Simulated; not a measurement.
# MgCd: energy over the lattice constants a and c

Program: an electronic-structure code. Level of theory: DFT PBEsol, scalar-relativistic, plane waves, PAW. These are calculated values, not measurements.

### 1 The system as given

It takes space group R-3m (No. 166, trigonal). The conventional cell has a = 3.225 Å, b = 3.225 Å, c = 14.451 Å, α = 90.00°, β = 90.00°, γ = 120.00°. Around Mg (site symmetry -3m) lie 6 Cd at 3.04 Å and 6 Mg at 3.22 Å. Cd (site symmetry -3m) is surrounded by 6 Mg at 3.04 Å and 6 Cd at 3.22 Å.

As a file:

```cif
data_structure
_symmetry_space_group_name_H-M 'R-3m:H'
_symmetry_Int_Tables_number 166
_cell_length_a 3.2249
_cell_length_b 3.2249
_cell_length_c 14.4513
_cell_angle_alpha 90.000
_cell_angle_beta 90.000
_cell_angle_gamma 120.000
_cell_volume 130.16
loop_
_atom_site_label
_atom_site_type_symbol
_atom_site_symmetry_multiplicity
_atom_site_Wyckoff_symbol
_atom_site_fract_x
_atom_site_fract_y
_atom_site_fract_z
_atom_site_occupancy
Mg1 Mg 3 b 0.66667 0.33333 0.83333 1
Cd1 Cd 3 a 0.00000 0.00000 0.00000 1
```

The structure comes from the Materials Project (structure only). Such an entry need not be the stable form.

### 5 The grid

The energy is mapped over the lattice constants a and c of the conventional cell.

First coordinate, lattice constant a (and b): 7 values from 2.989 to 3.439 Å. Second coordinate, lattice constant c: 7 values from 13.560 to 14.988 Å.

Nothing else is relaxed (symmetry fixes all fractional coordinates). Energies count from the relaxed crystal. Points are written as (first, second).

(The set-up runs are not shown.)

### 6 Point (3.439 Å, 13.560 Å)

File input.yaml:

```yaml
crystal:
  lattice:
    - [1.71965, 0.9928403904, 4.5201333333]
    - [-1.71965, 0.9928403904, 4.5201333333]
    - [0.0, -1.9856807808, 4.5201333333]
  atoms:
    - { symbol: Mg, position: [0.5, 0.5, 0.5] }
    - { symbol: Cd, position: [0.0, 0.0, 0.0] }
basis:
  ecutwfc: 520.0
kpoints:
  mp_grid: { grid: [18, 18, 18] }
hamiltonian:
  xc: pbesol
scf:
  occupations: { method: gaussian, width: 0.15 }
output:
  forces: true
  stress: true
  eigenvalues: true
```

Started as:

```console
$ dft run input.yaml --threads 1 --pin off --max-ram 2048MiB --backend cpu --events-out ev --progress --plain --runs-dir out
```

**Question.** How long does this run take on 1 thread of Intel Xeon 6975P-C (Granite Rapids), shared host, and how much memory does it need?

About 16 s, with a peak of 0.8 GiB.
